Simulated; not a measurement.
# A bilayer of two InAs sheets of the honeycomb type: two sheets slid over each other, part 3 of 4

How does the energy of a bilayer of two InAs sheets of the honeycomb type (4 atoms in the cell) change over two coordinates at once? A grid of runs gives the map.

DFT PBE+D3(BJ), scalar-relativistic, plane waves, PAW.

### Step 7. The run at (4/9, 2/9) of the map's two axes

input.yaml

```yaml
crystal:
  lattice:
    - [4.3353547912, 0.0, 0.0]
    - [-2.1676773956, 3.7545273836, 0.0]
    - [0.0, 0.0, 18.8390652132]
  atoms:
    - { symbol: In, position: [0.3333333333, 0.6666666667, 0.2744049425] }
    - { symbol: As, position: [0.6666666667, 0.3333333333, 0.238865355] }
    - { symbol: In, position: [0.4444444444, 1.2222222222, 0.5084681806] }
    - { symbol: As, position: [0.7777777778, 0.8888888889, 0.4729285931] }
basis:
  ecutwfc: 420
kpoints:
  mp_grid: { grid: [6, 6, 1] }
hamiltonian:
  xc: pbe
  pseudopotentials: { kind: paw, paw: { folder: soft_1 } }
  dispersion: d3bj
scf:
  occupations: { method: gaussian, width: 0.05 }
output:
  forces: true
  eigenvalues: true
efield:
  axis: 3
  dipole_correction: true
  ramp_width: 0.04
```

Run with:

```console
> dft run input.yaml --threads 1 --pin off --max-ram 3072MiB --backend cpu --events-out ev --progress --plain --runs-dir out
```

The log of the run:

```text
Warning: RAYON_NUM_THREADS=1 ignored (pool sized by the plan → 1); use --threads N
[... 9 set-up lines as earlier in the session ...]
Crystal: 4 atoms, lattice volume = 306.647 Å³
Basis set: ecut = 420 eV, 6021 PW (Γ), exchange–correlation on 60×60×256 points (8 copies of the dense FFT grid, shifted against one another)
Bands: 34, of which v1, the nominal top of the filled ones, is band 28 counted from 1 (27 counted from 0)
[... 2 set-up lines as earlier in the session ...]
k-points: 13 of 36 (time reversal used)
[... 8 set-up lines as earlier in the session ...]
SCF iter   1: F=—  HF=-20909.096713 eV  |F-HF|=—  |Δ(HF+E_count)|=         —  Δρ=2.05e-2  dr2=3.31e0  ethr=3.10e-3  p=-0.000 e·Å  D=-1.30e-6 V/Å  ΔV_dip=0.00 eV  dr2_dipole=4.34e-1  V_vac-E_F(+/−)=5.97/5.97 eV  ⟨swp⟩=7.5  Hψ=2069  notcnv=0
efield: sawtooth ramp at fractional position 0.8537 (placed from the atoms, in the widest stretch of the axis that holds none; the zero of the levels goes with the place), width 0.0400; the density the first Hamiltonian is built on has a dipole p = -0.000 e·Å; the dipole correction subtracts the counter field D = -1.30e-6 V/Å, which shifts the + side's vacuum level by +0.00 eV against the − side's; the planar-averaged density in the ramp window peaks in size at 1.5e-6 e/Å³
preconditioner: auto → Resta (q_TF=auto, 2.055 Å⁻¹)  ε∞=2.0  [insulator: Δε(μ)=1.014 eV  Ē_g=12.994 eV  σ=0.050 eV  W_gap=1.00  n_scr=54 (ndim 8)  ℏωp=12.7 eV  f_vac=0.532  D(μ)=0.00/eV (n_scr^D=0)  ε∞_Penn≈2.0  vacuum switching on, ρ_ref=1.2e-2 e/Å³]
SCF iter   2: F=—  HF=-20908.614780 eV  |F-HF|=—  |Δ(HF+E_count)|=   4.82e-1  Δρ=1.19e-2  dr2=4.33e0  ethr=3.10e-3  p=0.344 e·Å  D=2.03e-1 V/Å  ΔV_dip=-3.83 eV  dr2_dipole=2.55e0  V_vac-E_F(+/−)=2.70/6.53 eV  ⟨swp⟩=3.7  Hψ=899  notcnv=0  defer=18
preconditioner: auto → LDOS  [insulator: Δε(μ)=0.163 eV  Ē_g=13.059 eV  σ=0.050 eV  W_gap=0.98  n_scr=54 (ndim 8)  ℏωp=12.7 eV  f_vac=0.538  D(μ)=0.25/eV (n_scr^D=2)  ε∞_Penn≈1.9  β→1.0]
SCF iter   3: F=—  HF=-20908.260230 eV  |F-HF|=—  |Δ(HF+E_count)|=   3.55e-1  Δρ=5.00e-3  dr2=1.35e-1  ethr=3.10e-3  p=0.118 e·Å  D=6.94e-2 V/Å  ΔV_dip=-1.31 eV  dr2_dipole=2.36e-2  V_vac-E_F(+/−)=4.30/5.60 eV  ⟨swp⟩=3.0  Hψ=660  notcnv=0  defer=16
SCF iter   4: F=—  HF=-20908.249197 eV  |F-HF|=—  |Δ(HF+E_count)|=   1.10e-2  Δρ=1.81e-3  dr2=1.89e-2  ethr=2.41e-4  p=0.166 e·Å  D=9.80e-2 V/Å  ΔV_dip=-1.85 eV  dr2_dipole=1.12e-4  V_vac-E_F(+/−)=3.60/5.45 eV  ⟨swp⟩=3.2  Hψ=875  notcnv=0  defer=20
SCF iter   5: F=—  HF=-20908.244450 eV  |F-HF|=—  |Δ(HF+E_count)|=   4.75e-3  Δρ=7.02e-4  dr2=7.35e-3  ethr=3.38e-5  p=0.153 e·Å  D=9.05e-2 V/Å  ΔV_dip=-1.71 eV  dr2_dipole=2.04e-4  V_vac-E_F(+/−)=3.73/5.43 eV  ⟨swp⟩=2.3  Hψ=720  notcnv=0  defer=20
SCF iter   6: F=—  HF=-20908.243385 eV  |F-HF|=—  |Δ(HF+E_count)|=   1.06e-3  Δρ=2.72e-4  dr2=5.23e-4  ethr=1.31e-5  p=0.160 e·Å  D=9.42e-2 V/Å  ΔV_dip=-1.77 eV  dr2_dipole=1.24e-4  V_vac-E_F(+/−)=3.64/5.41 eV  ⟨swp⟩=2.1  Hψ=679  notcnv=0  defer=20
SCF iter   7: F=—  HF=-20908.243474 eV  |F-HF|=—  |Δ(HF+E_count)|=   8.89e-5  Δρ=9.98e-5  dr2=6.79e-5  ethr=9.34e-7  p=0.158 e·Å  D=9.31e-2 V/Å  ΔV_dip=-1.75 eV  dr2_dipole=3.12e-5  V_vac-E_F(+/−)=3.65/5.40 eV  ⟨swp⟩=2.0  Hψ=479  notcnv=0  defer=20
SCF iter   8: F=—  HF=-20908.243569 eV  |F-HF|=—  |Δ(HF+E_count)|=   9.50e-5  Δρ=2.22e-5  dr2=2.97e-6  ethr=1.21e-7  p=0.157 e·Å  D=9.25e-2 V/Å  ΔV_dip=-1.74 eV  dr2_dipole=1.07e-6  V_vac-E_F(+/−)=3.65/5.40 eV  ⟨swp⟩=2.0  Hψ=498  notcnv=0  defer=20
SCF iter   9: F=—  HF=-20908.243571 eV  |F-HF|=—  |Δ(HF+E_count)|=   2.05e-6  Δρ=6.30e-6  dr2=3.46e-7  ethr=5.30e-9  p=0.157 e·Å  D=9.24e-2 V/Å  ΔV_dip=-1.74 eV  dr2_dipole=1.60e-7  V_vac-E_F(+/−)=3.66/5.40 eV  ⟨swp⟩=2.1  Hψ=627  notcnv=0  defer=20
SCF iter  10: F=-20908.243571 eV  HF=-20908.243571 eV  |F-HF|=1.68e-8  |Δ(HF+E_count)|=   1.39e-7  Δρ=1.83e-6  dr2=2.96e-8  ethr=1.79e-10  p=0.156 e·Å  D=9.23e-2 V/Å  ΔV_dip=-1.74 eV  dr2_dipole=9.44e-9  V_vac-E_F(+/−)=3.66/5.40 eV  ⟨swp⟩=14.6  Hψ=2122  notcnv=0
SCF 1 converged in 10 iterations: F = -20908.243571 eV  dr2 = 2.96e-8
SCF converged after 10 iterations
Free energy (F): -20908.243571 eV
Harris-Foulkes:  -20908.243571 eV  (|F-HF|=1.68e-8)
Internal energy: -20908.243288 eV  (E = F + TS)
E sigma→0 (E₀):  -20908.243430 eV
Entropy (-TS):   -0.000283 eV (-0.071 meV/atom)
Fermi energy:    -0.131166 eV
Dipole field:    D = 0.092216 V/Å  (p = 0.156272 e·Å, saw-weighted, corrected)
Work function:   Φ+ = 3.6569 eV   Φ− = 5.3941 eV
Levels:          The Fermi level and band energies are counted from a zero that moves with the ramp; work functions are not
--- Per-component energies (eV) ---
  E_band       = -1064.941294
  E_kinetic    = 627.814055
  E_local      = -26390.541784  (includes V_loc(G=0)·N_el)
  E_nonlocal   = -132.874196
  E_hartree    = 12965.026631
  E_xc         = -424.372885
  E_vxc        = -322.799755  (∫ρ·V_xc dr)
  E_paw        = -12444.051448  (= ΣΔE_a)
  E_vpaw       = -776.736511  (= ΣTr[D̂ρ^β])
  E_aug_tail   = 0.000286  (compensation charges beyond the density's cutoff)
  E_efield     = 0.007205  (sawtooth field / dipole correction)
  E_vefield    = 0.137894  (∫n·V_field dr)
  E_ewald      = 4891.482658
  E_disp       = -0.733810  (pairwise vdW)
  E_smearing   = -0.000283  (= −TS)
  E_closure    = 0.000000  (closes the sum)
  Σ components = -20908.243571   (vs F -20908.243571, Δ=0.00e0)
--- Forces (eV/Å), atoms counted from 1 ---
  atom   1  In     0.02539247     0.01466035     0.16353742
  atom   2  As     0.00024946     0.00014403     0.01092240
  atom   3  In     0.02295810     0.01325487    -0.03612381
  atom   4  As    -0.04860093    -0.02805976    -0.13831148
  max |Σ_I F_I| component: 2.45e-5 eV/Å
--- Band table (eV; the first three rows and the last of 13) ---
  k-point 0: bands = ["-35.4583", "-35.4581", "-35.4324", "-35.4320", "-35.4288", "-34.6518", "-34.6516", "-34.6227", "-34.6210", "-34.6172", "-15.0772", "-14.9722", "-14.9719", "-14.8890", "-14.8876", "-14.2807", "-14.1773", "-14.1754", "-14.0932", "-14.0926", "-11.4251", "-10.6060", "-3.4684", "-2.3866", "-1.0236", "-1.0144", "-0.2098", "-0.2061", "-0.0647", "0.6499", "2.1754", "3.8015", "3.9566", "3.9843"]
  k-point 1: bands = ["-35.4583", "-35.4581", "-35.4324", "-35.4320", "-35.4288", "-34.6518", "-34.6515", "-34.6227", "-34.6211", "-34.6171", "-15.0755", "-14.9791", "-14.9661", "-14.8917", "-14.8811", "-14.2791", "-14.1837", "-14.1698", "-14.0965", "-14.0857", "-11.2164", "-10.3982", "-3.7540", "-3.0107", "-2.1421", "-1.4111", "-1.2380", "-0.5968", "1.0588", "1.9501", "2.3806", "3.5604", "3.8881", "4.3059"]
  k-point 2: bands = ["-35.4584", "-35.4580", "-35.4324", "-35.4319", "-35.4287", "-34.6520", "-34.6514", "-34.6227", "-34.6211", "-34.6170", "-15.0850", "-14.9810", "-14.9586", "-14.8984", "-14.8615", "-14.2888", "-14.1851", "-14.1619", "-14.1034", "-14.0665", "-10.6977", "-9.8821", "-5.2375", "-4.4384", "-2.0569", "-2.0044", "-1.1962", "-0.9699", "0.9701", "1.9224", "2.0438", "3.1179", "4.2019", "5.2749"]
  k-point 12: bands = ["-35.4586", "-35.4579", "-35.4323", "-35.4321", "-35.4286", "-34.6519", "-34.6515", "-34.6229", "-34.6210", "-34.6169", "-15.0937", "-14.9779", "-14.9562", "-14.9027", "-14.8492", "-14.2978", "-14.1818", "-14.1613", "-14.1060", "-14.0545", "-10.3481", "-9.5339", "-6.0364", "-5.2098", "-2.2553", "-1.6542", "-1.4389", "-0.5512", "0.5346", "1.5804", "1.7510", "2.6224", "4.7432", "5.7887"]
```

It took 10 s on 1 thread of Arm Neoverse V2, shared host; peak memory 0.45 GiB.

Read from this run: gap on the mesh 0.14 eV (a mesh can miss band crossings, so it may be none); dipole along +c 0.156 e·Å per cell.

### Step 8. Point (2/9, 6/9) of the map's two axes

Changes to input.yaml since step 7:

```diff
@@ -8,4 +8,4 @@
     - { symbol: As, position: [0.6666666667, 0.3333333333, 0.238865355] }
-    - { symbol: In, position: [0.4444444444, 1.2222222222, 0.5084681806] }
-    - { symbol: As, position: [0.7777777778, 0.8888888889, 0.4729285931] }
+    - { symbol: In, position: [0.2222222222, 1.6666666667, 0.5084681806] }
+    - { symbol: As, position: [0.5555555556, 1.3333333333, 0.4729285931] }
 basis:
```

Run with:

```console
> dft run input.yaml --threads 1 --pin off --max-ram 3072MiB --backend cpu --events-out ev --progress --plain --runs-dir out
```

The log of the run, cut to the lines that bear on the results:

```text
[...]
SCF converged after 10 iterations
Free energy (F): -20908.172048 eV
[...]
E sigma→0 (E₀):  -20908.171601 eV
Entropy (-TS):   -0.000894 eV (-0.224 meV/atom)
Fermi energy:    -0.116956 eV
Dipole field:    D = 0.086482 V/Å  (p = 0.146556 e·Å, saw-weighted, corrected)
Work function:   Φ+ = 3.7181 eV   Φ− = 5.3474 eV
Levels:          The Fermi level and band energies are counted from a zero that moves with the ramp; work functions are not
[...]
--- Forces (eV/Å), atoms counted from 1 ---
  atom   1  In     0.00404550    -0.00474994     0.07833503
  atom   2  As     0.04655501    -0.00281739    -0.04601029
  atom   3  In     0.01434287    -0.00572140     0.05595303
  atom   4  As    -0.06494199     0.01328867    -0.08831455
[...]
--- Band table (eV; the first three rows and the last of 20) ---
[...]
```

Wall time 16 s (1 thread of Arm Neoverse V2, shared host); peak memory 0.49 GiB.

From the log: work function 3.72 eV (top face), 5.35 eV (bottom face); gap on the mesh 0.09 eV, too small against the smearing to count; dipole along +c 0.147 e·Å per cell.

### Step 9. Grid point (8/9, 4/9) of the map's two axes

Changes to input.yaml since step 8:

```diff
@@ -8,4 +8,4 @@
     - { symbol: As, position: [0.6666666667, 0.3333333333, 0.238865355] }
-    - { symbol: In, position: [0.2222222222, 1.6666666667, 0.5084681806] }
-    - { symbol: As, position: [0.5555555556, 1.3333333333, 0.4729285931] }
+    - { symbol: In, position: [0.8888888889, 1.4444444444, 0.5084681806] }
+    - { symbol: As, position: [1.2222222222, 1.1111111111, 0.4729285931] }
 basis:
```

Run with:

```console
> dft run input.yaml --threads 1 --pin off --max-ram 3072MiB --backend cpu --events-out ev --progress --plain --runs-dir out
```

The log of the run:

```text
Warning: RAYON_NUM_THREADS=1 ignored (pool sized by the plan → 1); use --threads N
[... 9 set-up lines as earlier in the session ...]
Crystal: 4 atoms, lattice volume = 306.647 Å³
Basis set: ecut = 420 eV, 6021 PW (Γ), exchange–correlation on 60×60×256 points (8 copies of the dense FFT grid, shifted against one another)
Bands: 34, of which v1, the nominal top of the filled ones, is band 28 counted from 1 (27 counted from 0)
[... 2 set-up lines as earlier in the session ...]
k-points: 13 of 36 (time reversal used)
[... 8 set-up lines as earlier in the session ...]
SCF iter   1: F=—  HF=-20909.078538 eV  |F-HF|=—  |Δ(HF+E_count)|=         —  Δρ=2.05e-2  dr2=3.30e0  ethr=3.10e-3  p=-0.000 e·Å  D=-1.30e-6 V/Å  ΔV_dip=0.00 eV  dr2_dipole=4.10e-1  V_vac-E_F(+/−)=5.95/5.95 eV  ⟨swp⟩=7.7  Hψ=2076  notcnv=0
efield: sawtooth ramp at fractional position 0.8537 (placed from the atoms, in the widest stretch of the axis that holds none; the zero of the levels goes with the place), width 0.0400; the density the first Hamiltonian is built on has a dipole p = -0.000 e·Å; the dipole correction subtracts the counter field D = -1.30e-6 V/Å, which shifts the + side's vacuum level by +0.00 eV against the − side's; the planar-averaged density in the ramp window peaks in size at 1.5e-6 e/Å³
preconditioner: auto → Resta (q_TF=auto, 2.055 Å⁻¹)  ε∞=2.0  [insulator: Δε(μ)=0.956 eV  Ē_g=12.990 eV  σ=0.050 eV  W_gap=1.00  n_scr=54 (ndim 8)  ℏωp=12.7 eV  f_vac=0.531  D(μ)=0.00/eV (n_scr^D=0)  ε∞_Penn≈2.0  vacuum switching on, ρ_ref=1.2e-2 e/Å³]
SCF iter   2: F=—  HF=-20908.559160 eV  |F-HF|=—  |Δ(HF+E_count)|=   5.19e-1  Δρ=1.14e-2  dr2=3.56e0  ethr=3.10e-3  p=0.335 e·Å  D=1.97e-1 V/Å  ΔV_dip=-3.72 eV  dr2_dipole=2.08e0  V_vac-E_F(+/−)=2.85/6.57 eV  ⟨swp⟩=3.9  Hψ=945  notcnv=0  defer=18
preconditioner: auto → LDOS  [insulator: Δε(μ)=0.258 eV  Ē_g=13.066 eV  σ=0.050 eV  W_gap=0.61  n_scr=54 (ndim 8)  ℏωp=12.7 eV  f_vac=0.538  D(μ)=2.04/eV (n_scr^D=6)  ε∞_Penn≈1.9  β→1.0]
SCF iter   3: F=—  HF=-20908.238790 eV  |F-HF|=—  |Δ(HF+E_count)|=   3.20e-1  Δρ=4.96e-3  dr2=1.22e-1  ethr=3.10e-3  p=0.135 e·Å  D=7.94e-2 V/Å  ΔV_dip=-1.50 eV  dr2_dipole=8.82e-3  V_vac-E_F(+/−)=4.22/5.72 eV  ⟨swp⟩=2.9  Hψ=647  notcnv=0  defer=21
SCF iter   4: F=—  HF=-20908.232101 eV  |F-HF|=—  |Δ(HF+E_count)|=   6.69e-3  Δρ=1.84e-3  dr2=1.75e-2  ethr=2.18e-4  p=0.172 e·Å  D=1.02e-1 V/Å  ΔV_dip=-1.92 eV  dr2_dipole=3.40e-3  V_vac-E_F(+/−)=3.58/5.49 eV  ⟨swp⟩=3.3  Hψ=889  notcnv=0  defer=19
SCF iter   5: F=—  HF=-20908.226335 eV  |F-HF|=—  |Δ(HF+E_count)|=   5.77e-3  Δρ=4.78e-4  dr2=2.89e-3  ethr=3.12e-5  p=0.159 e·Å  D=9.40e-2 V/Å  ΔV_dip=-1.77 eV  dr2_dipole=7.28e-4  V_vac-E_F(+/−)=3.67/5.44 eV  ⟨swp⟩=2.2  Hψ=720  notcnv=0  defer=19
SCF iter   6: F=—  HF=-20908.226680 eV  |F-HF|=—  |Δ(HF+E_count)|=   3.45e-4  Δρ=3.49e-4  dr2=2.66e-3  ethr=5.15e-6  p=0.160 e·Å  D=9.43e-2 V/Å  ΔV_dip=-1.78 eV  dr2_dipole=8.70e-4  V_vac-E_F(+/−)=3.63/5.40 eV  ⟨swp⟩=2.1  Hψ=680  notcnv=0  defer=19
SCF iter   7: F=—  HF=-20908.226235 eV  |F-HF|=—  |Δ(HF+E_count)|=   4.45e-4  Δρ=9.58e-5  dr2=1.31e-4  ethr=4.75e-6  p=0.154 e·Å  D=9.10e-2 V/Å  ΔV_dip=-1.71 eV  dr2_dipole=5.70e-5  V_vac-E_F(+/−)=3.68/5.39 eV  ⟨swp⟩=2.0  Hψ=491  notcnv=0  defer=19
SCF iter   8: F=—  HF=-20908.226229 eV  |F-HF|=—  |Δ(HF+E_count)|=   6.45e-6  Δρ=3.63e-5  dr2=1.52e-5  ethr=2.35e-7  p=0.152 e·Å  D=9.00e-2 V/Å  ΔV_dip=-1.70 eV  dr2_dipole=4.19e-6  V_vac-E_F(+/−)=3.69/5.38 eV  ⟨swp⟩=2.2  Hψ=626  notcnv=0  defer=19
SCF iter   9: F=—  HF=-20908.226301 eV  |F-HF|=—  |Δ(HF+E_count)|=   7.22e-5  Δρ=1.32e-5  dr2=2.54e-6  ethr=2.71e-8  p=0.152 e·Å  D=8.97e-2 V/Å  ΔV_dip=-1.69 eV  dr2_dipole=9.07e-7  V_vac-E_F(+/−)=3.69/5.38 eV  ⟨swp⟩=2.0  Hψ=476  notcnv=0  defer=19
SCF iter  10: F=—  HF=-20908.226301 eV  |F-HF|=—  |Δ(HF+E_count)|=   4.57e-8  Δρ=3.32e-6  dr2=1.93e-7  ethr=4.53e-9  p=0.152 e·Å  D=8.96e-2 V/Å  ΔV_dip=-1.69 eV  dr2_dipole=7.81e-8  V_vac-E_F(+/−)=3.69/5.38 eV  ⟨swp⟩=2.0  Hψ=619  notcnv=0  defer=19
SCF iter  11: F=-20908.226301 eV  HF=-20908.226301 eV  |F-HF|=7.19e-9  |Δ(HF+E_count)|=   1.31e-8  Δρ=1.49e-6  dr2=1.18e-8  ethr=1.79e-10  p=0.152 e·Å  D=8.96e-2 V/Å  ΔV_dip=-1.69 eV  dr2_dipole=1.67e-9  V_vac-E_F(+/−)=3.69/5.38 eV  ⟨swp⟩=13.8  Hψ=2085  notcnv=0
SCF 1 converged in 11 iterations: F = -20908.226301 eV  dr2 = 1.18e-8
SCF converged after 11 iterations
Free energy (F): -20908.226301 eV
Harris-Foulkes:  -20908.226301 eV  (|F-HF|=7.19e-9)
Internal energy: -20908.226203 eV  (E = F + TS)
E sigma→0 (E₀):  -20908.226252 eV
Entropy (-TS):   -0.000098 eV (-0.025 meV/atom)
Fermi energy:    -0.138838 eV
Dipole field:    D = 0.089546 V/Å  (p = 0.151748 e·Å, saw-weighted, corrected)
Work function:   Φ+ = 3.6933 eV   Φ− = 5.3803 eV
Levels:          The Fermi level and band energies are counted from a zero that moves with the ramp; work functions are not
--- Per-component energies (eV) ---
  E_band       = -1065.015707
  E_kinetic    = 627.838546
  E_local      = -26389.595905  (includes V_loc(G=0)·N_el)
  E_nonlocal   = -132.876612
  E_hartree    = 12964.508893
  E_xc         = -424.380618
  E_vxc        = -322.808102  (∫ρ·V_xc dr)
  E_paw        = -12444.040845  (= ΣΔE_a)
  E_vpaw       = -776.721628  (= ΣTr[D̂ρ^β])
  E_aug_tail   = 0.000287  (compensation charges beyond the density's cutoff)
  E_efield     = 0.006794  (sawtooth field / dipole correction)
  E_vefield    = 0.133496  (∫n·V_field dr)
  E_ewald      = 4891.047417
  E_disp       = -0.734159  (pairwise vdW)
  E_smearing   = -0.000098  (= −TS)
  E_closure    = -0.000000  (closes the sum)
  Σ components = -20908.226301   (vs F -20908.226301, Δ=0.00e0)
--- Forces (eV/Å), atoms counted from 1 ---
  atom   1  In    -0.00981894    -0.00566897     0.13336634
  atom   2  As     0.03374431     0.01948229     0.00855423
  atom   3  In    -0.00286201    -0.00165238    -0.01851081
  atom   4  As    -0.02106169    -0.01215997    -0.12336074
  max |Σ_I F_I| component: 4.90e-5 eV/Å
--- Band table (eV; the first three rows and the last of 13) ---
  k-point 0: bands = ["-35.4359", "-35.4356", "-35.4092", "-35.4092", "-35.4056", "-34.6749", "-34.6740", "-34.6451", "-34.6441", "-34.6396", "-15.0584", "-14.9539", "-14.9525", "-14.8704", "-14.8685", "-14.3074", "-14.2024", "-14.2009", "-14.1184", "-14.1180", "-11.4053", "-10.6290", "-3.4430", "-2.4090", "-1.0067", "-0.9942", "-0.2320", "-0.2308", "-0.0550", "0.6283", "2.2066", "3.7968", "3.9868", "3.9930"]
  k-point 1: bands = ["-35.4360", "-35.4355", "-35.4092", "-35.4092", "-35.4055", "-34.6748", "-34.6741", "-34.6451", "-34.6441", "-34.6396", "-15.0567", "-14.9606", "-14.9470", "-14.8729", "-14.8623", "-14.3054", "-14.2087", "-14.1962", "-14.1221", "-14.1105", "-11.1962", "-10.4210", "-3.7186", "-3.0516", "-2.1314", "-1.3875", "-1.2553", "-0.6195", "1.0981", "1.9205", "2.4189", "3.4352", "3.9160", "4.3470"]
  k-point 2: bands = ["-35.4361", "-35.4354", "-35.4093", "-35.4091", "-35.4054", "-34.6748", "-34.6741", "-34.6451", "-34.6441", "-34.6395", "-15.0663", "-14.9622", "-14.9395", "-14.8797", "-14.8428", "-14.3139", "-14.2115", "-14.1887", "-14.1289", "-14.0910", "-10.6762", "-9.9043", "-5.2272", "-4.4542", "-2.0633", "-1.9865", "-1.2191", "-0.9516", "1.0120", "1.8776", "2.0628", "2.9507", "4.3108", "5.3782"]
  k-point 12: bands = ["-35.4359", "-35.4357", "-35.4093", "-35.4091", "-35.4054", "-34.6752", "-34.6738", "-34.6450", "-34.6442", "-34.6394", "-15.0746", "-14.9596", "-14.9378", "-14.8835", "-14.8303", "-14.3238", "-14.2085", "-14.1853", "-14.1317", "-14.0798", "-10.3293", "-9.5591", "-5.9996", "-5.2446", "-2.2433", "-1.5297", "-1.4622", "-0.7559", "0.6773", "1.3765", "1.9219", "2.6911", "4.7801", "5.4226"]
```

It took 11 s on 1 thread of Arm Neoverse V2, shared host; peak memory 0.45 GiB.

Read from this run: gap on the mesh 0.18 eV (a mesh can miss band crossings, so it may be none); dipole along +c 0.152 e·Å per cell.

### Step 10. Grid point (2/9, 1/9) of the map's two axes

Changes to input.yaml since step 9:

```diff
@@ -8,4 +8,4 @@
     - { symbol: As, position: [0.6666666667, 0.3333333333, 0.238865355] }
-    - { symbol: In, position: [0.8888888889, 1.4444444444, 0.5084681806] }
-    - { symbol: As, position: [1.2222222222, 1.1111111111, 0.4729285931] }
+    - { symbol: In, position: [0.2222222222, 1.1111111111, 0.5084681806] }
+    - { symbol: As, position: [0.5555555556, 0.7777777778, 0.4729285931] }
 basis:
```

Run with:

```console
> dft run input.yaml --threads 1 --pin off --max-ram 3072MiB --backend cpu --events-out ev --progress --plain --runs-dir out
```

The log of the run, cut to the lines that bear on the results:

```text
[...]
SCF converged after 12 iterations
Free energy (F): -20908.283646 eV
[...]
E sigma→0 (E₀):  -20908.282936 eV
Entropy (-TS):   -0.001419 eV (-0.355 meV/atom)
Fermi energy:    -0.120892 eV
Dipole field:    D = 0.098934 V/Å  (p = 0.167658 e·Å, saw-weighted, corrected)
Work function:   Φ+ = 3.5795 eV   Φ− = 5.4433 eV
Levels:          The Fermi level and band energies are counted from a zero that moves with the ramp; work functions are not
[...]
--- Forces (eV/Å), atoms counted from 1 ---
  atom   1  In     0.02521750     0.01455933     0.27401639
  atom   2  As     0.02301049     0.01328511    -0.02739946
  atom   3  In     0.02976121     0.01718264    -0.06773818
  atom   4  As    -0.07799189    -0.04502864    -0.17888617
[...]
--- Band table (eV; the first three rows and the last of 13) ---
[...]
```

It took 12 s on 1 thread of Arm Neoverse V2, shared host; peak memory 0.45 GiB.

From the log: work function 3.58 eV (top face), 5.44 eV (bottom face); gap on the mesh 0.07 eV, too small against the smearing to count; dipole along +c 0.168 e·Å per cell.

(Part 3 of 4 ends here.)
